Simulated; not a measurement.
# Nb3Ga2: one candidate structure, part 3 of 3

Aim: relax Nb3Ga2 from this start, Mg3P2 type (Pn-3m, No. 224), and see where it ends.

DFT PBE, scalar-relativistic, plane waves, PAW. The steps go on from the part before.

## (4) The relaxation (candidate A)

input.yaml reads:

```yaml
crystal:
  lattice:
    - [6.059716427, 0.0, 0.0]
    - [0.0, 6.059716427, 0.0]
    - [0.0, 0.0, 6.059716427]
  atoms:
    - { symbol: Nb, position: [0.0, 0.5, 0.5] }
    - { symbol: Nb, position: [0.0, 0.5, 0.0] }
    - { symbol: Nb, position: [0.5, 0.0, 0.5] }
    - { symbol: Nb, position: [0.0, 0.0, 0.5] }
    - { symbol: Nb, position: [0.5, 0.0, 0.0] }
    - { symbol: Nb, position: [0.5, 0.5, 0.0] }
    - { symbol: Ga, position: [0.25, 0.25, 0.25] }
    - { symbol: Ga, position: [0.25, 0.75, 0.75] }
    - { symbol: Ga, position: [0.75, 0.75, 0.25] }
    - { symbol: Ga, position: [0.75, 0.25, 0.75] }
basis:
  ecutwfc: 420
kpoints:
  mp_grid: { grid: [6, 6, 6] }
hamiltonian:
  xc: pbe
scf:
  occupations: { method: gaussian, width: 0.1 }
output:
  forces: true
  stress: true
  eigenvalues: true
relax:
  adjacent_minimum: "off"
  f_tol: 0.01
  max_steps: 80
  cell: { stress_tol: 0.05 }
```

The run is started by

```bash
$ dft run input.yaml --threads 1 --pin off --max-ram 2560MiB --backend cpu --events-out ev --progress --plain --runs-dir out
```

What it wrote:

```text
Warning: RAYON_NUM_THREADS=1 ignored (pool sized by the plan → 1); use --threads N
Engine: dft, aarch64-unknown-linux-gnu
Pseudopotentials: kind: paw
Pseudopotential: Nb, paw, valence charge 13, recommended cutoff 420 eV (normal), Nb.paw
Pseudopotential: Ga, paw, valence charge 13, recommended cutoff 420 eV (normal), Ga.paw
Functional definition: PBE
  parameter kappa = 0.804
  parameter beta = 0.06672455060314922
  exchange = pbe_x(kappa = kappa, mu = beta*pi^2/3)
  correlation = pbe_c(beta = beta)
Crystal: 10 atoms, lattice volume = 222.514 Å³
Basis set: ecut = 420 eV, 4385 PW (Γ), exchange–correlation on 90×90×90 points (8 copies of the dense FFT grid, shifted against one another)
Bands: 78, of which v1, the nominal top of the filled ones, is band 65 counted from 1 (64 counted from 0)
Symmetry: 48 space group operations
Space group: Pn-3m (ITA 224), of the structure as read, at distance tolerance 6.1e-5 Å
k-points: 20 of 216
Non-local potential: Nb, projectors of the file, l = 0: 3, l = 1: 2, l = 2: 2, l = 3: 1
Non-local potential: Ga, projectors of the file, l = 0: 2, l = 1: 2, l = 2: 3, l = 3: 1
PAW form: soft (Blöchl's): semilocal exchange-correlation on the pseudo side does not see the compensation charge
PAW one-centre angular grid: Nb, 590 points (default); XC on 64 Gauss nodes
PAW one-centre angular grid: Ga, 590 points (default); XC on 64 Gauss nodes
Initial density: superposition of atomic densities (neutral atoms: chi_scale 0, normalization atom), corrected by the library's trained network
Initial wavefunctions: pseudopotential atomic-orbital guess
Functional: x = pbe(κ = 0.804, μ = 0.2195149727645171), c = pbe(β = 0.06672455060314922)
SCF iter   1: F=—  HF=-42439.250085 eV  |F-HF|=—  |Δ(HF+E_count)|=         —  Δρ=2.71e-3  dr2=7.78e-3  ethr=1.77e-3  ⟨swp⟩=5.6  Hψ=5791  notcnv=0
preconditioner: auto → Kerker (q_TF=auto, 2.495 Å⁻¹)  [metal: Δε(μ)=0.035 eV  Ē_g=9.350 eV  σ=0.100 eV  W_gap=0.19  n_scr=56 (ndim 8)  ℏωp=22.5 eV  f_vac=0.007  D(μ)=12.06/eV (n_scr^D=122)]
SCF iter   2: F=—  HF=-42439.251270 eV  |F-HF|=—  |Δ(HF+E_count)|=   1.18e-3  Δρ=1.61e-3  dr2=3.13e-3  ethr=5.99e-6  ⟨swp⟩=2.1  Hψ=2357  notcnv=0
SCF iter   3: F=—  HF=-42439.251951 eV  |F-HF|=—  |Δ(HF+E_count)|=   6.82e-4  Δρ=3.97e-4  dr2=2.50e-4  ethr=2.41e-6  ⟨swp⟩=2.0  Hψ=2277  notcnv=0
SCF iter   4: F=—  HF=-42439.251791 eV  |F-HF|=—  |Δ(HF+E_count)|=   1.60e-4  Δρ=1.72e-4  dr2=8.03e-5  ethr=1.92e-7  ⟨swp⟩=2.0  Hψ=2242  notcnv=0
SCF iter   5: F=—  HF=-42439.251658 eV  |F-HF|=—  |Δ(HF+E_count)|=   1.34e-4  Δρ=5.37e-5  dr2=1.08e-5  ethr=6.18e-8  ⟨swp⟩=2.0  Hψ=1881  notcnv=0
SCF iter   6: F=—  HF=-42439.251657 eV  |F-HF|=—  |Δ(HF+E_count)|=   9.83e-7  Δρ=1.81e-5  dr2=8.46e-7  ethr=8.27e-9  ⟨swp⟩=2.0  Hψ=1883  notcnv=0
SCF iter   7: F=-42439.251657 eV  HF=-42439.251657 eV  |F-HF|=2.53e-8  |Δ(HF+E_count)|=   1.80e-7  Δρ=4.19e-6  dr2=3.98e-8  ethr=7.69e-11  ⟨swp⟩=6.8  Hψ=5978  notcnv=0
SCF 1 converged in 7 iterations: F = -42439.251657 eV  dr2 = 3.98e-8
relax step   1: F+E_penalty+E_count = -42439.25165705 eV  Δ(F+E_penalty+E_count) = +0.000e0 eV  max|allowed force component| = 4.713e-18 eV/Å  Δτ_max = 0.0000 Å  P = +0.261 GPa  Ω = 222.514 Å³  (7 SCF iters, dr2 threshold 1.00e-7 eV, accepted)
Crystal: 10 atoms, lattice volume = 223.582 Å³
Initial density: handed on by an earlier stage of this run
Initial wavefunctions: those handed on with the density
iter 1 solved again at ethr=1.31e-7 eV; its pass at ethr=3.10e-3 eV (dr2=1.70e-4 eV) is discarded
SCF iter   1: F=—  HF=-42439.251560 eV  |F-HF|=—  |Δ(HF+E_count)|=         —  Δρ=2.98e-4  dr2=1.78e-4  ethr=1.31e-7  ⟨swp⟩=2.0  Hψ=6264  notcnv=0
preconditioner: auto → Kerker (q_TF=auto, 2.493 Å⁻¹)  [metal: Δε(μ)=0.033 eV  Ē_g=9.324 eV  σ=0.100 eV  W_gap=0.18  n_scr=56 (ndim 8)  ℏωp=22.5 eV  f_vac=0.006  D(μ)=12.19/eV (n_scr^D=122)]
SCF iter   2: F=—  HF=-42439.251534 eV  |F-HF|=—  |Δ(HF+E_count)|=   2.61e-5  Δρ=1.66e-4  dr2=7.06e-5  ethr=1.31e-7  ⟨swp⟩=1.0  Hψ=1560  notcnv=0
SCF iter   3: F=—  HF=-42439.251521 eV  |F-HF|=—  |Δ(HF+E_count)|=   1.37e-5  Δρ=4.79e-5  dr2=6.95e-6  ethr=5.43e-8  ⟨swp⟩=2.0  Hψ=2321  notcnv=0
SCF iter   4: F=—  HF=-42439.251517 eV  |F-HF|=—  |Δ(HF+E_count)|=   3.85e-6  Δρ=3.00e-5  dr2=2.92e-6  ethr=5.34e-9  ⟨swp⟩=2.0  Hψ=2191  notcnv=0
SCF iter   5: F=—  HF=-42439.251516 eV  |F-HF|=—  |Δ(HF+E_count)|=   4.81e-7  Δρ=7.79e-6  dr2=3.45e-7  ethr=2.25e-9  ⟨swp⟩=2.0  Hψ=2112  notcnv=0
SCF iter   6: F=-42439.251516 eV  HF=-42439.251516 eV  |F-HF|=5.81e-9  |Δ(HF+E_count)|=   1.32e-8  Δρ=3.06e-6  dr2=4.37e-8  ethr=1.31e-10  ⟨swp⟩=4.0  Hψ=4738  notcnv=0
SCF 2 converged in 6 iterations: F = -42439.251516 eV  dr2 = 4.37e-8
relax step   2: F+E_penalty+E_count = -42439.25151634 eV  Δ(F+E_penalty+E_count) = +1.407e-4 eV  max|allowed force component| = 9.021e-18 eV/Å  Δτ_max = 0.0000 Å  P = -0.242 GPa  Ω = 223.582 Å³  energy of the carried Pulay correction = -1.983e-4 eV  (6 SCF iters, dr2 threshold 1.71e-7 eV, accepted)
Crystal: 10 atoms, lattice volume = 223.067 Å³
iter 1 solved again at ethr=2.84e-8 eV; its pass at ethr=3.10e-3 eV (dr2=3.70e-5 eV) is discarded
SCF iter   1: F=—  HF=-42439.252013 eV  |F-HF|=—  |Δ(HF+E_count)|=         —  Δρ=1.44e-4  dr2=4.01e-5  ethr=2.84e-8  ⟨swp⟩=2.0  Hψ=6267  notcnv=0
preconditioner: auto → Kerker (q_TF=auto, 2.493 Å⁻¹)  [metal: Δε(μ)=0.034 eV  Ē_g=9.327 eV  σ=0.100 eV  W_gap=0.19  n_scr=56 (ndim 8)  ℏωp=22.5 eV  f_vac=0.006  D(μ)=12.14/eV (n_scr^D=122)]
SCF iter   2: F=—  HF=-42439.252007 eV  |F-HF|=—  |Δ(HF+E_count)|=   5.68e-6  Δρ=7.95e-5  dr2=1.56e-5  ethr=2.84e-8  ⟨swp⟩=1.0  Hψ=1560  notcnv=0
SCF iter   3: F=—  HF=-42439.252004 eV  |F-HF|=—  |Δ(HF+E_count)|=   2.89e-6  Δρ=2.41e-5  dr2=1.57e-6  ethr=1.20e-8  ⟨swp⟩=2.0  Hψ=2305  notcnv=0
SCF iter   4: F=—  HF=-42439.252003 eV  |F-HF|=—  |Δ(HF+E_count)|=   9.48e-7  Δρ=1.38e-5  dr2=5.95e-7  ethr=1.21e-9  ⟨swp⟩=2.0  Hψ=2234  notcnv=0
iter 5 did not close the SCF: its close was put off for the readings that it lacked (scf_convergence_deferred on its scf_iter line)
SCF iter   5: F=-42439.252003 eV  HF=-42439.252003 eV  |F-HF|=9.78e-9  |Δ(HF+E_count)|=   1.01e-7  Δρ=3.44e-6  dr2=6.83e-8  ethr=4.58e-10  ⟨swp⟩=2.2  Hψ=2156  notcnv=0
SCF iter   6: F=-42439.252003 eV  HF=-42439.252003 eV  |F-HF|=8.44e-10  |Δ(HF+E_count)|=   1.60e-9  Δρ=1.39e-6  dr2=9.22e-9  ethr=5.26e-11  ⟨swp⟩=2.0  Hψ=4859  notcnv=0
SCF 3 converged in 6 iterations: F = -42439.252003 eV  dr2 = 9.22e-9
relax step   3: F+E_penalty+E_count = -42439.25200300 eV  Δ(F+E_penalty+E_count) = -4.867e-4 eV  max|allowed force component| = 9.165e-18 eV/Å  Δτ_max = 0.0000 Å  P = -0.001 GPa  Ω = 223.067 Å³  energy of the carried Pulay correction = -1.029e-4 eV  (6 SCF iters, dr2 threshold 1.46e-7 eV, accepted)
Initial wavefunctions: pseudopotential atomic-orbital guess (no wavefunctions were taken with the density)
iter 1 solved again at ethr=2.24e-8 eV; its pass at ethr=3.10e-3 eV (dr2=2.91e-5 eV) is discarded
SCF iter   1: F=—  HF=-42439.252191 eV  |F-HF|=—  |Δ(HF+E_count)|=         —  Δρ=2.20e-6  dr2=8.88e-9  ethr=2.24e-8  ⟨swp⟩=4.0  Hψ=10327  notcnv=0
preconditioner: auto → Kerker (q_TF=auto, 2.493 Å⁻¹)  [metal: Δε(μ)=0.034 eV  Ē_g=9.329 eV  σ=0.100 eV  W_gap=0.19  n_scr=56 (ndim 8)  ℏωp=22.5 eV  f_vac=0.006  D(μ)=12.15/eV (n_scr^D=122)]
SCF iter   2: F=—  HF=-42439.252056 eV  |F-HF|=—  |Δ(HF+E_count)|=   1.34e-4  Δρ=1.42e-6  dr2=6.97e-9  ethr=6.83e-12  ⟨swp⟩=3.1  Hψ=3304  notcnv=0
SCF iter   3: F=—  HF=-42439.252056 eV  |F-HF|=—  |Δ(HF+E_count)|=   1.80e-9  Δρ=4.86e-7  dr2=1.28e-9  ethr=5.36e-12  ⟨swp⟩=2.0  Hψ=1956  notcnv=0
SCF iter   4: F=—  HF=-42439.252056 eV  |F-HF|=—  |Δ(HF+E_count)|=  3.93e-10  Δρ=1.79e-7  dr2=1.83e-10  ethr=1.00e-12  ⟨swp⟩=2.0  Hψ=1942  notcnv=0
iter 5 did not close the SCF: its close was put off for the readings that it lacked (scf_convergence_deferred on its scf_iter line)
SCF iter   5: F=-42439.252056 eV  HF=-42439.252056 eV  |F-HF|=5.09e-11  |Δ(HF+E_count)|=  6.55e-11  Δρ=1.23e-7  dr2=3.40e-11  ethr=1.00e-12  ⟨swp⟩=1.6  Hψ=1572  notcnv=0
SCF iter   6: F=-42439.252056 eV  HF=-42439.252056 eV  |F-HF|=1.46e-11  |Δ(HF+E_count)|=  2.18e-11  Δρ=4.77e-8  dr2=7.34e-12  ethr=1.00e-12  ⟨swp⟩=2.9  Hψ=4365  notcnv=0
SCF 4 converged in 6 iterations: F = -42439.252056 eV  dr2 = 7.34e-12
relax step   4: F+E_penalty+E_count = -42439.25205615 eV  Δ(F+E_penalty+E_count) = -5.316e-5 eV  max|allowed force component| = 9.570e-18 eV/Å  Δτ_max = 0.0000 Å  P = -0.001 GPa  Ω = 223.067 Å³  stress off target by 7.89e-4 GPa  SCF on the basis re-selected at this cell (its energy is not comparable with the rows above)  (6 SCF iters)
basis re-selected at this cell: Δ(F+E_penalty+E_count) = -5.316e-5 eV, ΔP = +0.000 GPa vs the last step (what re-selecting the basis moved, of the pressure what is left beyond the Pulay correction that the steps carried, after the strain that the cell walked since its last selection, with what the two solves' SCF thresholds leave and, on support functions, any second-order correction that the steps lacked; it is no measure of the basis error at this ecutwfc). This SCF's stress stands 7.89e-4 GPa from its target on what of the cell is left free (relax.cell.stress_tol is 5.00e-2 GPa) and its largest allowed force component is 9.57e-18 eV/Å (relax.f_tol is 1.00e-2 eV/Å): within both
SCF converged after 6 iterations
Free energy (F): -42439.252056 eV
Harris-Foulkes:  -42439.252056 eV  (|F-HF|=1.46e-11)
Internal energy: -42439.191318 eV  (E = F + TS)
E sigma→0 (E₀):  -42439.221687 eV
Entropy (-TS):   -0.060738 eV (-6.074 meV/atom)
Fermi energy:    11.042136 eV
--- Per-component energies (eV) ---
  E_band       = -1007.006898
  E_kinetic    = 2815.215596
  E_local      = -14197.567946  (includes V_loc(G=0)·N_el)
  E_nonlocal   = 2403.390024
  E_hartree    = 5863.142865
  E_xc         = -1325.286029
  E_vxc        = -1503.043264  (∫ρ·V_xc dr)
  E_paw        = -26373.661692  (= ΣΔE_a)
  E_vpaw       = -2251.286661  (= ΣTr[D̂ρ^β])
  E_aug_tail   = -0.000382  (compensation charges beyond the density's cutoff)
  E_ewald      = -11624.423754
  E_smearing   = -0.060738  (= −TS)
  E_closure    = -0.000000  (closes the sum)
  Σ components = -42439.252056   (vs F -42439.252056, Δ=0.00e0)
--- Forces (eV/Å), atoms counted from 1 ---
  atom   1  Nb     0.00000000     0.00000000     0.00000000
  atom   2  Nb    -0.00000000     0.00000000    -0.00000000
  atom   3  Nb     0.00000000    -0.00000000     0.00000000
  atom   4  Nb     0.00000000     0.00000000     0.00000000
  atom   5  Nb    -0.00000000    -0.00000000    -0.00000000
  atom   6  Nb     0.00000000    -0.00000000    -0.00000000
  atom   7  Ga     0.00000000    -0.00000000    -0.00000000
  atom   8  Ga    -0.00000000     0.00000000     0.00000000
  atom   9  Ga    -0.00000000    -0.00000000     0.00000000
  atom  10  Ga     0.00000000    -0.00000000     0.00000000
  max |Σ_I F_I| component: 9.40e-19 eV/Å
--- Stress (GPa, compression-positive) ---
       -0.000789       0.000000      -0.000000
        0.000000      -0.000789      -0.000000
       -0.000000      -0.000000      -0.000789
  P = ⅓ Tr σ = -0.0008 GPa (-0.008 kbar)
--- Band table (eV; the first three rows and the last of 20) ---
  k-point 0: bands = ["-43.9612", "-43.9334", "-43.9334", "-43.8812", "-43.8812", "-43.8558", "-20.2207", "-20.2207", "-20.2207", "-20.1771", "-20.1771", "-20.1771", "-20.1347", "-20.1347", "-20.1347", "-20.1030", "-20.1030", "-20.1030", "-19.6401", "-19.6401", "-19.6401", "-19.6358", "-19.6358", "-19.6358", "-3.0526", "-3.0526", "-3.0356", "-3.0356", "-3.0356", "-3.0242", "-3.0216", "-3.0216", "-3.0216", "-3.0016", "-3.0016", "-3.0016", "-2.9783", "-2.9783", "-2.9634", "-2.9634", "-2.9634", "-2.9555", "-2.9555", "-2.9555", "3.2301", "5.1313", "5.1313", "5.1313", "7.3005", "7.3005", "8.1194", "8.4737", "8.4737", "8.4737", "9.2733", "9.2733", "9.5108", "10.0558", "10.0558", "10.0558", "10.1409", "10.6381", "10.6381", "10.6381", "11.9657", "11.9657", "11.9761", "11.9761", "11.9761", "12.3778", "12.3778", "12.3778", "12.5048", "12.5048", "13.1960", "13.1960", "13.1960", "13.4956"]
  k-point 1: bands = ["-43.9588", "-43.9347", "-43.9299", "-43.8847", "-43.8800", "-43.8581", "-20.2171", "-20.2171", "-20.1968", "-20.1779", "-20.1779", "-20.1424", "-20.1354", "-20.1344", "-20.1344", "-20.1058", "-20.1058", "-20.0912", "-19.6774", "-19.6735", "-19.6402", "-19.6402", "-19.6360", "-19.6360", "-3.0516", "-3.0503", "-3.0369", "-3.0349", "-3.0349", "-3.0234", "-3.0223", "-3.0223", "-3.0221", "-3.0026", "-3.0004", "-3.0004", "-2.9776", "-2.9768", "-2.9647", "-2.9639", "-2.9639", "-2.9570", "-2.9561", "-2.9561", "3.3388", "4.9812", "5.1378", "5.1378", "7.3377", "7.4778", "8.2089", "8.3440", "8.5742", "8.5742", "9.2083", "9.4059", "9.5751", "9.9177", "9.9177", "10.0994", "10.1033", "10.6076", "10.7347", "10.7347", "11.4425", "11.6167", "11.6167", "11.9402", "12.0699", "12.3538", "12.4553", "12.5417", "12.5417", "12.8412", "12.9320", "13.1005", "13.1005", "13.4730"]
  k-point 2: bands = ["-43.9526", "-43.9387", "-43.9204", "-43.8943", "-43.8765", "-43.8639", "-20.2078", "-20.2078", "-20.1824", "-20.1824", "-20.1590", "-20.1380", "-20.1313", "-20.1313", "-20.1134", "-20.1134", "-20.0467", "-20.0305", "-19.7783", "-19.7750", "-19.6405", "-19.6405", "-19.6364", "-19.6364", "-3.0488", "-3.0442", "-3.0404", "-3.0331", "-3.0331", "-3.0287", "-3.0241", "-3.0241", "-3.0168", "-3.0056", "-2.9975", "-2.9975", "-2.9757", "-2.9727", "-2.9682", "-2.9655", "-2.9655", "-2.9613", "-2.9572", "-2.9572", "3.6460", "4.5880", "5.1508", "5.1508", "7.4735", "7.9521", "8.0476", "8.5119", "8.8543", "8.8543", "8.9827", "9.5022", "9.6351", "9.6351", "9.7706", "9.9802", "10.1551", "10.4457", "10.7228", "10.7228", "11.1887", "11.3477", "11.3477", "11.8912", "12.0733", "12.2226", "12.3084", "12.3619", "12.6456", "12.6456", "13.0304", "13.0304", "13.1930", "13.2556"]
  k-point 19: bands = ["-43.9080", "-43.9080", "-43.9080", "-43.9078", "-43.9078", "-43.9078", "-20.1599", "-20.1412", "-20.1285", "-20.1285", "-20.1261", "-20.1261", "-19.9290", "-19.9290", "-19.9290", "-19.9168", "-19.9168", "-19.9168", "-19.9100", "-19.9100", "-19.9100", "-19.9076", "-19.9076", "-19.9076", "-3.0482", "-3.0482", "-3.0482", "-3.0323", "-3.0323", "-3.0323", "-3.0208", "-3.0208", "-3.0146", "-2.9977", "-2.9977", "-2.9977", "-2.9670", "-2.9670", "-2.9670", "-2.9662", "-2.9662", "-2.9616", "-2.9616", "-2.9616", "4.7358", "4.7358", "4.7358", "4.8264", "8.0590", "8.0590", "8.0590", "8.7414", "9.2109", "9.2109", "9.2109", "9.6663", "9.6663", "10.0838", "10.0838", "10.0838", "10.8357", "10.8357", "10.8357", "11.1703", "11.1703", "11.1703", "11.5404", "11.5404", "11.7745", "11.7745", "11.7745", "11.9382", "11.9382", "11.9382", "11.9614", "11.9614", "11.9614", "12.0155"]
--- Relaxed structure (3 steps of the walk, 3 accepted, 1 SCFs on fresh bases) ---
  F+E_penalty+E_count = -42439.25205615 eV   max|allowed force component| = 9.570e-18 eV/Å   (the final SCF, on the basis selected at the relaxed cell)
  cell:  # Å, volume = 223.0674 Å³
    - [6.064737646330934, 6.570229758196039e-35, 0.0]
    - [1.504632769052528e-36, 6.064737646330934, 0.0]
    - [8.024708101613482e-35, 0.0, 6.064737646330934]
  atoms:
    - { symbol: Nb, position: [-4.3423681167988357e-35, 0.5, 0.5] }
    - { symbol: Nb, position: [-5.6819512287856675e-36, 0.5, -2.1869873732245648e-36] }
    - { symbol: Nb, position: [0.5, 1.7863177333614954e-35, 0.5] }
    - { symbol: Nb, position: [-2.1573205940028907e-35, 1.256609242986721e-35, 0.5] }
    - { symbol: Nb, position: [0.5, 3.9583294612771236e-36, 9.731453660207863e-36] }
    - { symbol: Nb, position: [0.5, 0.5, 6.270889818914267e-37] }
    - { symbol: Ga, position: [0.25, 0.25, 0.25] }
    - { symbol: Ga, position: [0.25, 0.75, 0.75] }
    - { symbol: Ga, position: [0.75, 0.75, 0.25] }
    - { symbol: Ga, position: [0.75, 0.25, 0.75] }
```

Run time: 1.8 min. Hardware: 1 thread of Arm Neoverse V1, shared host; peak memory 0.61 GiB.

Step by step:

| step | energy from step 1 (eV/cell) | largest force component (eV/Å) | pressure (GPa) | volume (Å³) |
| --- | --- | --- | --- | --- |
| 1 | 0.0000 | 0.0000 | 0.26 | 222.51 |
| 2 | 0.0001 | 0.0000 | -0.24 | 223.58 |
| 3 | -0.0003 | 0.0000 | 0.00 | 223.07 |
| 4 | -0.0004 | 0.0000 | 0.00 | 223.07 |

Step 1 is the start. Step 4 repeats the geometry before it on a plane-wave basis chosen anew for that cell, so its energy need not be comparable with the rows above.

|  | before | after | change |
| --- | --- | --- | --- |
| a (Å) | 6.060 | 6.065 | +0.1 % |
| b (Å) | 6.060 | 6.065 | +0.1 % |
| c (Å) | 6.060 | 6.065 | +0.1 % |
| volume (Å³/atom) | 22.25 | 22.31 | +0.2 % |
| shortest distance (Å) | 2.624 | 2.626 | +0.1 % |
| space group (0.01 Å) | Pn-3m | Pn-3m | same |

The run keeps the 48 symmetry operations of the start, so it could not have lowered the symmetry.

## (5) What came out

The summary covers parts 1 to 3.

Formation energies count from the elements, computed with the same settings in runs not shown here.

Rows marked E are candidates relaxed earlier by the same steps.

| candidate | start | space group at the end | atoms | volume (Å³/atom) | energy above the lowest (meV/atom) | gap on the mesh (eV) | formation energy (eV/atom) |
| --- | --- | --- | --- | --- | --- | --- | --- |
| E1 | A-type sesquioxide type (P-3m1, No. 164) | P-3m1 | 5 | 18.47 | 0.0 | 0.00 | +0.161 |
| A | Mg3P2 type (Pn-3m, No. 224) | Pn-3m | 10 | 22.31 | 495.4 | 0.00 | +0.656 |

In words: The lowest is E1, in P-3m1; A follows 495 meV/atom higher. Other structures, not tried here, may lie lower. The lowest formation energy here, +0.16 eV/atom, is positive, so the elements lie lower than the structures tried; another structure of the compound can lie lower.
